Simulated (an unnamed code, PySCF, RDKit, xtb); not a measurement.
# Isomers of YCl2F, a sample narrowed down, part 2 of 2

A sample of isomers of YCl2F is drawn. Aim: find which of them has the lowest free energy at 298.15 K, then its properties. The sample is small against all isomers, and the most stable one of this formula need not be in it.

xtb, the unnamed code and PySCF; isolated molecules.

## 13. Frequencies after a tight-binding relaxation (GFN2-xTB)

The input, start.xyz:

```xyz
4
c259b
Cl    -1.518900     1.678914    -1.418434
Cl     0.366346    -0.796292     1.528652
F     -3.407412    -0.605897     0.986636
Y     -1.640479     0.049153     0.406510
```

Run with:

```console
$ xtb start.xyz --gfn 2 --ohess tight
```

The log of the run, cut to the lines that bear on the results:

```text
* xtb version 6.7.1
[...]
          :  # basis functions                  34          :
[...]
          :  # electrons                        24          :
[...]
          :  Hamiltonian                  GFN2-xTB          :
[...]
          :  net charge                          0          :
          :  unpaired electrons                  0          :
[...]
   *** convergence criteria satisfied after 74 iterations ***
[...]
   *** GEOMETRY OPTIMIZATION CONVERGED AFTER 13 ITERATIONS ***
[...]
   *** convergence criteria satisfied after 3 iterations ***
[...]
         ::                     SUMMARY                     ::
         :::::::::::::::::::::::::::::::::::::::::::::::::::::
         :: total energy             -15.239916506579 Eh    ::
         :: gradient norm              0.000041056760 Eh/a0 ::
         :: HOMO-LUMO gap              1.333641323705 eV    ::
         ::.................................................::
         :: SCC energy               -15.249292097411 Eh    ::
         :: -> isotropic ES            0.045628172559 Eh    ::
         :: -> anisotropic ES          0.000768493934 Eh    ::
         :: -> anisotropic XC         -0.007286215785 Eh    ::
         :: -> dispersion             -0.003213823740 Eh    ::
         :: repulsion energy           0.009375590832 Eh    ::
         :: add. restraining           0.000000000000 Eh    ::
         :: total charge              -0.000000000002 e     ::
         :::::::::::::::::::::::::::::::::::::::::::::::::::::
[...]
        12        2.0000           -0.4509254             -12.2703 (HOMO)
        13                         -0.4019160             -10.9367 (LUMO)
[...]
     #   Z          covCN         q      C6AA      α(0)
     1  17          0.722    -0.122   102.647    15.497
     2  17          0.722    -0.122   102.647    15.497
     3   9          0.629    -0.347    12.903     4.238
     4  39          2.071     0.590   519.502    67.757
[...]
molecular dipole:
                 x           y           z       tot (Debye)
 q only:        0.346       1.151       0.745
   full:       -0.145       1.574       1.415       5.393
molecular quadrupole (traceless):
[...]
          | TOTAL ENERGY              -15.239916506620 Eh   |
          | TOTAL ENTHALPY            -15.229973581518 Eh   |
          | TOTAL FREE ENERGY         -15.269574479703 Eh   |
          | GRADIENT NORM               0.000041186551 Eh/α |
[...]
```

## 14. Electronic excitations (TD-CAM-B3LYP/def2-SVPD)

An in-house driver calls PySCF's response routines at TD-CAM-B3LYP/def2-SVPD; it has no typed input.

The log of the run:

```text
coarse grid: 25936 points
cycle   1  E = -1058.2289610217  dE = -5.299e+00  |g| = 9.087e-01  |ddm| = 4.547e+00
cycle   2  E = -1058.3047775885  dE = -7.582e-02  |g| = 8.558e-01  |ddm| = 2.218e+00
cycle   3  E = -1058.4500599365  dE = -1.453e-01  |g| = 2.043e-01  |ddm| = 7.256e-01
cycle   4  E = -1058.4569943296  dE = -6.934e-03  |g| = 6.903e-02  |ddm| = 2.297e-01
cycle   5  E = -1058.4579509745  dE = -9.566e-04  |g| = 1.315e-02  |ddm| = 7.157e-02
cycle   6  E = -1058.4580048528  dE = -5.388e-05  |g| = 2.548e-03  |ddm| = 1.854e-02
cycle   7  E = -1058.4580077336  dE = -2.881e-06  |g| = 6.002e-04  |ddm| = 5.951e-03
final grid: 49144 points
cycle   8  E = -1058.4577587399  dE = -5.402e-07  |g| = 4.399e-04  |ddm| = 2.283e-03
cycle   9  E = -1058.4577587728  dE = -3.295e-08  |g| = 4.516e-04  |ddm| = 9.115e-04
cycle  10  E = -1058.4577588069  dE = -3.412e-08  |g| = 1.058e-04  |ddm| = 3.056e-04
cycle  11  E = -1058.4577588101  dE = -3.107e-09  |g| = 2.860e-05  |ddm| = 1.317e-04
cycle  12  E = -1058.4577588107  dE = -6.673e-10  |g| = 5.391e-06  |ddm| = 9.424e-05
converged SCF energy = -1058.4577588107

Static polarisability (au): isotropic 61.428, principal 47.886 61.035 75.362

Singlet excitations
state   eV       nm        f      main configurations
  1   5.2583    235.8   0.00369   H->L 0.98
  2   5.4441    227.7   0.00690   H-2->L 0.98
  3   5.4795    226.3   0.05104   H-1->L 0.98
  4   5.5404    223.8   0.00000   H-3->L 0.98
  5   5.7562    215.4   0.00165   H-4->L 0.98
  6   6.2683    197.8   0.00319   H-5->L 0.97
  7   6.3785    194.4   0.00197   H->L+1 0.91
  8   6.5177    190.2   0.00000   H-2->L+1 0.80, H->L+2 0.15

Triplet excitations (Tamm-Dancoff, eV): 5.2271 5.3678 5.4010
```

The roots found:

| excited state | energy (eV) | strength |
| --- | --- | --- |
| 1 | 5.258 | 0.0037 |
| 2 | 5.444 | 0.0069 |
| 3 | 5.479 | 0.0510 |
| 4 | 5.540 | 0.0000 |
| 5 | 5.756 | 0.0016 |
| 6 | 6.268 | 0.0032 |
| 7 | 6.378 | 0.0020 |
| 8 | 6.518 | 0.0000 |

## 15. The cation at the same geometry (PBE0/def2-TZVPD)

The input, input.yaml:

```yaml
crystal:
  periodic: [false, false, false]
  atoms:
    - symbol: Cl
      position_ang: [-1.518900, 1.678914, -1.418434]
    - symbol: Cl
      position_ang: [0.366346, -0.796292, 1.528652]
    - symbol: F
      position_ang: [-3.407412, -0.605897, 0.986636]
    - symbol: "Y"
      position_ang: [-1.640479, 0.049153, 0.406510]
basis:
  gaussian: {orbitals: def2-TZVPD}
total_charge: 1
magnetization: {spin_polarized: true, initial_magnetization: 1}
hamiltonian: {xc: pbe0}
```

Run with:

```console
$ dft run input.yaml --threads 2 --pin off --max-ram 5220MiB --events-out events.jsonl --progress --plain --runs-dir runs
```

The log of the run:

```text
Warning: RAYON_NUM_THREADS=2 ignored (pool sized by the plan → 2); use --threads N
[... 2 set-up lines as earlier in the session ...]
  parameter a = 0.25
  parameter kappa = 0.804
  parameter beta = 0.06672455060314922
  exchange = (1 - a)*pbe_x(kappa = kappa, mu = beta*pi^2/3) + a*exact_x
  correlation = pbe_c(beta = beta)
1195 factors; their error is unknown
mean field evaluation 1: about -28782.8976 eV, gradient 5.4e1 eV
mean field evaluation 2: about -28583.4818 eV, gradient 1.9e2 eV
mean field evaluation 4: about -28791.8119 eV, gradient 8.8e0 eV
mean field evaluation 8: about -28792.0744 eV, gradient 1.9e-1 eV
mean field evaluation 16: about -28792.1602 eV, gradient 2.1e-3 eV
mean field evaluation 32: about -28792.1602 eV, gradient 2.7e-5 eV
mean field -28792.16016984 eV, -1058.0923702146 hartree, gradient 4.2e-6 eV, S^2 0.758957; 6 other end points of the search recorded, 0 dependent functions left out
reference -28792.16022170 eV, -1058.0923721204 hartree; 27, 26 occupied and 145, 146 virtual orbitals, 1195 factors
Total energy: -28792.16022170 eV, -1058.0923721204 hartree
```

Wall time 21 s (2 threads of Arm Neoverse V2, shared host); peak memory 0.76 GiB.

Difference from the parent: 11.13 eV.

## 16. The anion at the same geometry (PBE0/def2-TZVPD)

The input, input.yaml:

```yaml
crystal:
  periodic: [false, false, false]
  atoms:
    - {symbol: Cl, position_ang: [-1.518900, 1.678914, -1.418434]}
    - {symbol: Cl, position_ang: [0.366346, -0.796292, 1.528652]}
    - {symbol: F, position_ang: [-3.407412, -0.605897, 0.986636]}
    - {symbol: "Y", position_ang: [-1.640479, 0.049153, 0.406510]}
basis:
  gaussian:
    orbitals: def2-TZVPD
total_charge: -1
magnetization:
  spin_polarized: true
  initial_magnetization: 1
hamiltonian:
  xc: {name: PBE0}
scf:
  lower_state_search: off
```

Run with:

```console
$ dft run input.yaml --threads 2 --pin off --max-ram 5220MiB --events-out events.jsonl --progress --plain --runs-dir runs
```

The log of the run, cut to the lines that bear on the results:

```text
Warning: RAYON_NUM_THREADS=2 ignored (pool sized by the plan → 2); use --threads N
[... 2 set-up lines as earlier in the session ...]
[...]
1195 factors; their error is unknown
[...]
mean field -28804.56248007 eV, -1058.5481467087 hartree, gradient 7.6e-6 eV, S^2 0.751163; 0 other end points of the search recorded, 0 dependent functions left out
reference -28804.56252098 eV, -1058.5481482124 hartree; 28, 27 occupied and 144, 145 virtual orbitals, 1195 factors
Total energy: -28804.56252098 eV, -1058.5481482124 hartree
Checks for a lower state left out: stability, starts, cluster_reference, orbital_swaps, neighbouring_geometries, increment
```

It took 3.6 s on 2 threads of Arm Neoverse V2, shared host.

Parent less the species with the added electron: 1.27 eV.

## 17. The triplet at the same geometry (PBE0/def2-TZVPD)

The input, input.yaml:

```yaml
crystal:
  periodic: [false, false, false]
  atoms:
    - {symbol: Cl, position_ang: [-1.518900, 1.678914, -1.418434]}
    - {symbol: Cl, position_ang: [0.366346, -0.796292, 1.528652]}
    - {symbol: F, position_ang: [-3.407412, -0.605897, 0.986636]}
    - {symbol: Y, position_ang: [-1.640479, 0.049153, 0.406510]}
basis:
  gaussian: {orbitals: def2-TZVPD}
magnetization: {spin_polarized: true, initial_magnetization: 2}
hamiltonian: {xc: {name: PBE0}}
```

Run with:

```console
$ dft run input.yaml --threads 2 --pin off --max-ram 5220MiB --events-out events.jsonl --progress --plain --runs-dir runs
```

The log of the run, cut to the lines that bear on the results:

```text
Warning: RAYON_NUM_THREADS=2 ignored (pool sized by the plan → 2); use --threads N
[... 7 set-up lines as earlier in the session ...]
1195 factors; their error is unknown
mean field evaluation 1: about -28794.8139 eV, gradient 3.1e1 eV
mean field evaluation 2: about -28758.4663 eV, gradient 1.0e2 eV
mean field evaluation 4: about -28798.0024 eV, gradient 3.2e0 eV
mean field evaluation 8: about -28798.0445 eV, gradient 1.2e-1 eV
mean field evaluation 16: about -28798.1302 eV, gradient 3.4e-3 eV
mean field evaluation 32: about -28798.1302 eV, gradient 6.8e-5 eV
mean field evaluation 64: about -28798.1165 eV, gradient 1.4e0 eV
mean field -28798.13019917 eV, -1058.3117647458 hartree, gradient 9.2e-6 eV, S^2 2.007288; 6 other end points of the search recorded, 0 dependent functions left out
reference -28798.13024976 eV, -1058.3117666048 hartree; 28, 26 occupied and 144, 146 virtual orbitals, 1195 factors
Total energy: -28798.13024976 eV, -1058.3117666048 hartree
```

Wall time 24 s (2 threads of Arm Neoverse V2, shared host); peak memory 0.77 GiB.

It lies 5.16 eV above the singlet.

## 18. Stability of the closed-shell solution (PBE0/def2-SVP)

The input, calc.py:

```python
from pyscf import gto, dft

mol = gto.M(
    atom='''
Cl  -1.518900   1.678914  -1.418434
Cl   0.366346  -0.796292   1.528652
F   -3.407412  -0.605897   0.986636
Y   -1.640479   0.049153   0.406510
''',
    ecp={'Y': 'def2-svp'},
    verbose=3,
    spin=0,
    max_memory=3720,
    basis='def2-svp',
)

mf = dft.RKS(mol, xc='pbe0')
mf = mf.density_fit(auxbasis='def2-universal-jkfit')
mf.max_cycle = 100
mf.grids.level = 3
mf.kernel()
if not mf.converged:
    mf = mf.newton().run(mf.mo_coeff, mf.mo_occ)

energy = mf.e_tot
print('E(%s) = %.9f' % ('PBE0', energy))
mo_i, mo_e, stable_i, stable_e = mf.stability(internal=True, external=True, return_status=True)
print('stable: internal', stable_i, 'external', stable_e)
```

Run with:

```console
$ OMP_NUM_THREADS=2 python calc.py
```

The log of the run:

```text
converged SCF energy = -1058.05959411071
E(PBE0) = -1058.059594111
<class 'pyscf.df.df_jk.DFRKS'> wavefunction is stable in the internal stability analysis
<class 'pyscf.df.df_jk.DFRKS'> wavefunction is stable in the real -> complex stability analysis
<class 'pyscf.df.df_jk.DFRKS'> wavefunction is stable in the RHF/RKS -> UHF/UKS stability analysis
stable: internal True external True
```

## 19. Outcome

The summary covers parts 1 to 2.

| quantity | value |
| --- | --- |
| lowest structure found | [F][Y]([Cl])[Cl] ‡, singlet, C2v |
| next finalist | [F][Y]([Cl])[Cl] ‡, triplet, 100.3 kcal/mol higher in G |
| share at equilibrium, among the finalists | 100.0 % |
| funnel | 8 starts, 1 minima at GFN2-xTB, 2 screening runs, 2 relaxed, 2 ranked |
| harmonic wavenumbers, lowest and highest (PBE0-D4/def2-SVP) | 46 and 639 cm⁻¹ |
| rotational constants, same geometry | 0.1043, 0.05178, 0.0346 cm⁻¹ |
| dipole moment (PBE0/def2-TZVPD) | 0.60 D |
| HOMO energy (PBE0/def2-TZVPD) | -9.08 eV |
| LUMO energy (PBE0/def2-TZVPD) | -2.75 eV |
| HOMO–LUMO gap (PBE0/def2-TZVPD) | 6.33 eV |
| lowest excitation (TD-CAM-B3LYP/def2-SVPD) | 5.26 eV (f = 0.004) |
| strongest of the states computed, same level | 5.48 eV (f = 0.051) |
| lowest triplet excitation, same level, Tamm-Dancoff | 5.23 eV |
| vertical ionisation energy | 11.13 eV |
| vertical electron affinity | 1.27 eV |
| vertical triplet less singlet | +5.16 eV |

The lowest structure found is `[F][Y]([Cl])[Cl]` ‡. Spin-orbit coupling, which matters for elements this heavy, is left out. Lowest found is not proven lowest: the search is finite, and each finalist counts with one conformer. Only 1 drawn pattern was tried, so whole families of isomers are missing, and the result ranks this sample alone.

‡ marks the bonded skeleton alone, with all bonds drawn single: no Lewis structure was assigned that passes a check against the bond lengths.
